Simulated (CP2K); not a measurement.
# C3H12AlN (SMILES C[N+](C)(C)[AlH3-]): GFN1-xTB, part 2 of 2

CP2K 2026.2.

## 3. The triplet

File molecule.xyz:

```xyz
17

C     -0.410030     0.333490    -1.422360
N      0.091540    -0.040900    -0.095470
C      1.374430     0.621560     0.164800
C      0.248370    -1.496930    -0.007280
Al    -1.266110     0.565730     1.320390
H     -0.544290     1.414480    -1.463590
H      0.293440     0.022320    -2.203250
H     -1.374660    -0.145770    -1.589950
H      1.721230     0.353090     1.162760
H      1.236220     1.701960     0.121050
H      2.123090     0.318450    -0.576240
H      0.596680    -1.760740     0.991400
H      0.969260    -1.853650    -0.751970
H     -0.717070    -1.973220    -0.178530
H     -1.270920     2.146180     1.036030
H     -2.552060    -0.268800     0.842230
H     -0.519120     0.062750     2.649950
```

File calc.inp:

```
&GLOBAL
 PROJECT calc
 RUN_TYPE ENERGY
 PRINT_LEVEL MEDIUM
&END
&FORCE_EVAL
 METHOD QUICKSTEP
 &DFT
  MULTIPLICITY 3
  UNRESTRICTED_KOHN_SHAM T
  &QS
   METHOD XTB
   EPS_DEFAULT 1.0E-10
   &XTB
    GFN_TYPE 1
    CHECK_ATOMIC_CHARGES F
   &END
  &END
  &POISSON
   PERIODIC NONE
   POISSON_SOLVER ANALYTIC
  &END
  &SCF
   SCF_GUESS ATOMIC
   EPS_SCF 1.0E-07
   MAX_SCF 50
   &OT
    MINIMIZER DIIS
    PRECONDITIONER FULL_ALL
   &END
   &OUTER_SCF
    EPS_SCF 1.0E-07
    MAX_SCF 10
   &END
  &END
  &PRINT
   &MOMENTS
    PERIODIC F
    REFERENCE COM
    MAX_MOMENT 1
   &END
   &MO_CUBES
    NLUMO 5
    NHOMO -1
    WRITE_CUBE F
   &END
   &HIRSHFELD OFF
   &END
  &END
 &END
 &SUBSYS
  &CELL
   ABC 12.7 12.1 12.9
   PERIODIC NONE
  &END
  &TOPOLOGY
   COORD_FILE_NAME molecule.xyz
   COORD_FILE_FORMAT XYZ
   &CENTER_COORDINATES
   &END
  &END
 &END
&END
```

Launch:

```bash
$ OMP_NUM_THREADS=1 cp2k.psmp calc.inp > calc.out
```

Standard output:

```text
CP2K| version string:                                       CP2K version 2026.2
 CP2K| Input file name                                                  calc.inp

 GLOBAL| Basis set file name                                           BASIS_SET
 GLOBAL| Potential file name                                           POTENTIAL
 GLOBAL| Coordinate file name                                       molecule.xyz
 GLOBAL| Method name                                                        CP2K
 GLOBAL| Project name                                                       calc
 GLOBAL| Run type                                                         ENERGY
 GLOBAL| FFT library                                                       FFTW3
 GLOBAL| Diagonalization library                                       ScaLAPACK
 GLOBAL| Global print level                                               MEDIUM
 GLOBAL| Total number of message passing processes                             1
 GLOBAL| Number of threads for this process                                    1
 GLOBAL| CPU model name                                                  UNKNOWN

 CELL| Volume [angstrom^3]:                                          1982.343000
 CELL| Vector a [angstrom]:      12.700     0.000     0.000   |a| =    12.700000
 CELL| Vector b [angstrom]:       0.000    12.100     0.000   |b| =    12.100000
 CELL| Vector c [angstrom]:       0.000     0.000    12.900   |c| =    12.900000
 CELL| Angle (b,c), alpha [degree]:                                    90.000000
 CELL| Angle (a,c), beta  [degree]:                                    90.000000
 CELL| Angle (a,b), gamma [degree]:                                    90.000000
 CELL| Numerically orthorhombic:                                             YES
 CELL| Periodicity                                                          NONE

 GENERATE|  Preliminary Number of Bonds generated:                             0
 GENERATE|  Achieved consistency in connectivity generation.

 xTB| Parameter file                                             xTB1_parameters
 xTB| Basis expansion STO-NG                                                   6
 xTB| Basis expansion STO-NG for Hydrogen                                      4
 xTB| Repulsive pair potential accuracy                               0.1000E-09
 xTB| Repulsive enhancement factor                                      0.000000
 xTB| Halogen interaction potential                                            T
 xTB| Halogen interaction potential cutoff radius                         20.000
 xTB| Nonbonded interactions                                                   F
 xTB| vdW potential type:                                              DFTD3(BJ)
 xTB| D3 Dispersion: Parameter                                         dftd3.dat
 xTB| Huckel constants ks kp kd                        1.850     2.250     2.000
 xTB| Huckel constants ksp k2sh                                  2.080     2.850
 xTB| Mataga-Nishimoto exponent                                            2.000
 xTB| Repulsion potential exponent                                         1.500
 xTB| Coordination number scaling kcn(s) kcn(p) kc     0.006    -0.003    -0.005
 xTB| Electronegativity scaling                                           -0.007
 xTB| Halogen potential scaling kxr kx2                          1.300     0.440
 xTB| SCC mixer:                                                       AUTO
 xTB| tblite accuracy:                                                 1.000E+00
 xTB| tblite SCC mixer damping:                                            0.400
 xTB| tblite SCC mixer iterations:                                           250
 xTB| tblite SCC mixer memory:                                               250
 xTB| tblite SCC mixer solver:                                         GVD
 xTB| tblite SCC mixer omega0:                                         1.000E-02
 xTB| tblite SCC mixer min weight:                                     1.000E+00
 xTB| tblite SCC mixer max weight:                                     1.000E+05
 xTB| tblite SCC mixer weight factor:                                  1.000E-02

 vdW POTENTIAL|                                                   Pair Potential
 vdW POTENTIAL|          DFT-D3 (Version 3.1)
 vdW POTENTIAL|          Potential Form: S. Grimme et al, JCP 132: 154104 (2010)
 vdW POTENTIAL|          BJ Damping: S. Grimme et al, JCC 32: 1456 (2011)
 vdW POTENTIAL|          Cutoff Radius [Bohr]:                             15.00
 vdW POTENTIAL|          s6 Scaling Factor:                               1.0000
 vdW POTENTIAL|          a1 Damping Factor:                               0.6300
 vdW POTENTIAL|          s8 Scaling Factor:                               2.4000
 vdW POTENTIAL|          a2 Damping Factor:                               5.0000
 vdW POTENTIAL|          Cutoff for CN calculation:                   0.1000E-05

 ATOMIC KIND INFORMATION

  1. Atomic kind: C                                     Number of atoms:       3

     Orbital Basis Set                                             Carbon_STO-6G

       Number of orbital shell sets:                                           2
       Number of orbital shells:                                               2
       Number of primitive Cartesian functions:                               12
       Number of Cartesian basis functions:                                    4
       Number of spherical basis functions:                                    4
       Norm type:                                                              2

[... 136 lines left out ...]
  Step     Update method      Time    Convergence         Total energy    Change
[... 9 lines left out ...]
  Core Hamiltonian energy:                                    -17.20968023515612
  Repulsive potential energy:                                   0.18488561439080
  Electronic energy:                                            0.01474417157884
  DFTB3 3rd order energy:                                       0.00056694916172
  Dispersion energy:                                           -0.00660193849591
[... 2 lines left out ...]
  Total energy:                                               -17.01608543852067
[... 1 line left out ...]
  outer SCF iter =    1 RMS gradient =   0.15E-03 energy =        -17.0160854385
[... 12 lines left out ...]
  Step     Update method      Time    Convergence         Total energy    Change
[... 9 lines left out ...]
  Core Hamiltonian energy:                                    -17.21874885049033
  Repulsive potential energy:                                   0.18488561439080
  Electronic energy:                                            0.00790429232820
  DFTB3 3rd order energy:                                       0.00039751951429
  Dispersion energy:                                           -0.00660193849591
[... 2 lines left out ...]
  Total energy:                                               -17.03216336275296

  outer SCF iter =    2 RMS gradient =   0.45E-05 energy =        -17.0321633628

  ----------------------------------- OT ---------------------------------------
  Minimizer      : DIIS                : direct inversion
                                         in the iterative subspace
                                         using   7 DIIS vectors
                                         safer DIIS on
  Preconditioner : FULL_ALL            : diagonalization, state selective
  Precond_solver : DEFAULT
  stepsize       :    0.15000000                  energy_gap     :    0.08000000
  eps_taylor     :   0.10000E-15                  max_taylor     :             4
  ----------------------------------- OT ---------------------------------------

  Step     Update method      Time    Convergence         Total energy    Change
  ------------------------------------------------------------------------------
     1 OT DIIS     0.15E+00    0.0     0.00000323       -17.0321633669 -4.16E-09
     2 OT DIIS     0.15E+00    0.0     0.00000235       -17.0321633690 -2.11E-09
     3 OT DIIS     0.15E+00    0.0     0.00000069       -17.0321633715 -2.44E-09
     4 OT DIIS     0.15E+00    0.0     0.00000046       -17.0321633716 -1.88E-10
     5 OT DIIS     0.15E+00    0.0     0.00000031       -17.0321633718 -1.09E-10
     6 OT DIIS     0.15E+00    0.0     0.00000016       -17.0321633718 -8.07E-11
     7 OT DIIS     0.15E+00    0.0     0.00000010       -17.0321633719 -1.90E-11

  *** SCF run converged in     7 steps ***

  Core Hamiltonian energy:                                    -17.21874929701325
  Repulsive potential energy:                                   0.18488561439080
  Electronic energy:                                            0.00790490720319
  DFTB3 3rd order energy:                                       0.00039734205759
  Dispersion energy:                                           -0.00660193849591
  Correction for halogen bonding:                               0.00000000000000

  Total energy:                                               -17.03216337185758

  outer SCF iter =    3 RMS gradient =   0.96E-07 energy =        -17.0321633719
  outer SCF loop converged in   3 iterations or  107 steps

 MULLIKEN POPULATION ANALYSIS

 # Atom  Element  Kind  Atomic population (alpha,beta)   Net charge  Spin moment
      1   C          1           1.993440     1.943934     0.062626     0.049506
      3   C          1           1.986478     1.955308     0.058214     0.031171
      4   C          1           1.993446     1.943930     0.062624     0.049517
[... 13 lines of this table left out ...]
     17   H          4           0.645737     0.460021    -0.105758     0.185716
 # Total charge and spin        17.000000    15.000000    -0.000000

 TB_DIPOLE| Dipole type                                             non-periodic
 TB_DIPOLE| Ref. Point [Bohr]      12.01592480      11.44330794      12.17248081
 TB_DIPOLE| Moment [a.u.]           0.35546215      -0.27694229      -0.52310248
 TB_DIPOLE| Moment [Debye]          0.90349457      -0.70391701      -1.32959375
 TB_DIPOLE| Derivative [a.u.]       0.00000000       0.00000000       0.00000000

 -------------------------------------------------------------------------------
 ----                             MULTIGRID INFO                            ----
 -------------------------------------------------------------------------------
 total grid count     :          3422              cutoff [a.u.]            1.00

 PW_GRID| Information for grid number                                          2
 PW_GRID| Cutoff [a.u.]                                                      1.0
 PW_GRID| spherical cutoff:                                                   NO
 PW_GRID|   Bounds   1             -6       5                Points:          12
 PW_GRID|   Bounds   2             -6       5                Points:          12
 PW_GRID|   Bounds   3             -6       5                Points:          12
 PW_GRID| Volume element (a.u.^3)   7.742         Volume (a.u.^3)     13377.5138
 PW_GRID| Grid span                                                    FULLSPACE

 POISSON| Solver                                                        ANALYTIC
 POISSON| Periodicity                                                       NONE

  Eigenvalues of the occupied subspace spin            1
 ---------------------------------------------
      -0.79764069     -0.65365187     -0.65261142     -0.62188701
      -0.58033369     -0.56657064     -0.56622556     -0.52714776
      -0.52591727     -0.50969713     -0.50518601     -0.50151627
      -0.50122584     -0.44173164     -0.43913656     -0.43438186
      -0.16374861
 Fermi Energy [eV] :   -4.455826

  Eigenvalues of the occupied subspace spin            2
 ---------------------------------------------
      -0.79764069     -0.65365187     -0.65261142     -0.62188701
      -0.58033369     -0.56657064     -0.56622556     -0.52714776
      -0.52591727     -0.50969713     -0.50518601     -0.50151627
      -0.50122584     -0.44173164     -0.43438186
 Fermi Energy [eV] :  -11.820132

 ENERGY| Total FORCE_EVAL ( QS ) energy [hartree]            -17.032163371857582

 MEMORY| Estimated peak process memory [MiB]                                 159

 -------------------------------------------------------------------------------
 ----                             MULTIGRID INFO                            ----
 -------------------------------------------------------------------------------
 total grid count     :         24785              cutoff [a.u.]            1.00

 -------------------------------------------------------------------------------
 -                                                                             -
 -                                T I M I N G                                  -
 -                                                                             -
 -------------------------------------------------------------------------------
 SUBROUTINE                       CALLS  ASD         SELF TIME        TOTAL TIME
                                MAXIMUM       AVERAGE  MAXIMUM  AVERAGE  MAXIMUM
 CP2K                                 1  1.0    0.004    0.004    1.422    1.422
 qs_energies                          1  2.0    0.000    0.000    1.363    1.363
 scf_env_do_scf                       1  3.0    0.000    0.000    1.344    1.344
 scf_env_do_scf_inner_loop          107  4.0    0.007    0.007    1.312    1.312
 qs_scf_new_mos                     107  5.0    0.001    0.001    1.203    1.203
 qs_scf_loop_do_ot                  107  6.0    0.001    0.001    1.203    1.203
 ot_scf_mini                        107  7.0    0.001    0.001    1.140    1.140
 dbcsr_multiply_generic            4822 10.2    0.064    0.064    1.078    1.078
 ot_mini                            107  8.0    0.001    0.001    0.793    0.793
 qs_ot_get_derivative               214  9.0    0.001    0.001    0.584    0.584
 make_m2s                          9644 11.2    0.031    0.031    0.473    0.473
 qs_ot_get_derivative_diag          138 10.0    0.001    0.001    0.297    0.297
 multiply_cannon                   4822 11.2    0.158    0.158    0.295    0.295
 make_images                       9644 12.2    0.093    0.093    0.270    0.270
 ot_diis_step                       107  9.0    0.004    0.004    0.207    0.207
 -------------------------------------------------------------------------------

 -------------------------------------------------------------------------------
```

It took 1.6 s on 1 thread of Arm Neoverse V2, shared host; peak memory 0.15 GiB.

## 4. Results

The summary covers parts 1 to 2.

Level: GFN1-xTB.

```
                                          quantity          value
                             singlet: total energy   -17.29880 Eh
singlet: dipole moment (from atomic charges alone)         4.18 D
                              singlet: HOMO energy      -11.20 eV
                        singlet: dispersion energy  -17.33 kJ/mol
                             triplet: total energy   -17.03216 Eh
triplet: dipole moment (from atomic charges alone)         1.75 D
       triplet: HOMO energy (highest over α and β)       -4.46 eV
                        triplet: dispersion energy  -17.33 kJ/mol
  vertical energy of the triplet above the singlet       7.256 eV
```

What this shows: The method runs without spin polarisation, so open shells lack the exchange term that lowers high spin: such gaps come out too high and can have the wrong sign. At this shape the triplet lies 7.26 eV (167 kcal/mol) above the singlet. The dipole (singlet) comes from point charges on the atoms alone, without atomic dipoles, so it is partial. The dipole (triplet) comes from point charges on the atoms alone, without atomic dipoles, so it is partial.
